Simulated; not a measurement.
# CH3BBrClO: the cost of one run

Program: an electronic-structure code, Gaussian basis. Level of theory: PBE0-D4, def2-SVP first, then def2-TZVP. These are calculated values, not measurements.

114 further runs of the same task are left out: 114 set aside as unsound or not needed. Runs told in other sessions of the task aren't counted.

## (1) Where the work starts

The guess: 8 atoms, charge 0, spin multiplicity 1.

Atoms are counted from 1 here; the program's logs count them from 0.

Bond lengths: B1–O3 1.331 Å, B1–C4 1.625 Å, B1–Cl6 1.715 Å, Br2–H5 1.729 Å, O3–C4 1.451 Å, C4–H7 1.086 Å, C4–H8 1.088 Å. Angles: O3–B1–C4 57.7°, O3–B1–Cl6 138.1°, C4–B1–Cl6 134.4°, B1–O3–C4 71.4°, B1–C4–O3 50.9°, B1–C4–H7 115.8°, B1–C4–H8 132.2°, O3–C4–H7 112.7°, O3–C4–H8 109.6°, H7–C4–H8 112.0°.

Coordinates:

```xyz
8
charge 0, multiplicity 1
B    -0.5255   -0.6217    0.1915
Br    1.6722   -1.4268    0.8810
O    -0.5520   -0.4351   -1.1265
C    -0.0353    0.7661   -0.4982
H     0.9231    0.0999    0.5705
Cl   -1.6252   -1.0151    1.4471
H    -0.7558    1.5781   -0.4895
H     0.8986    1.0546   -0.9760
```

Distances that are to change: Br2–H5 1.73 Å, B1–C4 1.63 Å, B1–Br2 2.44 Å, C4–H5 1.58 Å.

## (2) Constrained relaxation of the guess

The input, hold/in.yaml:

```yaml
crystal:
  periodic: [false, false, false]
  atoms:
    - {symbol: B, position_ang: [-0.525500, -0.621700, 0.191500]}
    - {symbol: Br, position_ang: [1.672200, -1.426800, 0.881000]}
    - {symbol: O, position_ang: [-0.552000, -0.435100, -1.126500]}
    - {symbol: C, position_ang: [-0.035300, 0.766100, -0.498200]}
    - {symbol: H, position_ang: [0.923100, 0.099900, 0.570500]}
    - {symbol: Cl, position_ang: [-1.625200, -1.015100, 1.447100]}
    - {symbol: H, position_ang: [-0.755800, 1.578100, -0.489500]}
    - {symbol: H, position_ang: [0.898600, 1.054600, -0.976000]}
basis:
  gaussian: {orbitals: def2-SVP}
hamiltonian: {xc: pbe0, dispersion: d4}
relax: {f_tol: 0.04, max_steps: 150, escape_saddle: false, constraints: [{distance: [1, 4]}, {distance: [0, 3]}, {distance: [0, 1]}, {distance: [3, 4]}]}
```

Started as:

```console
dft run in.yaml --threads 8 --pin off --events-out ev --progress --plain --max-ram 19148MiB
```

**Question.** How long does this run take on 8 threads of Intel Xeon 6975P-C, shared host?

About 4.5 s.
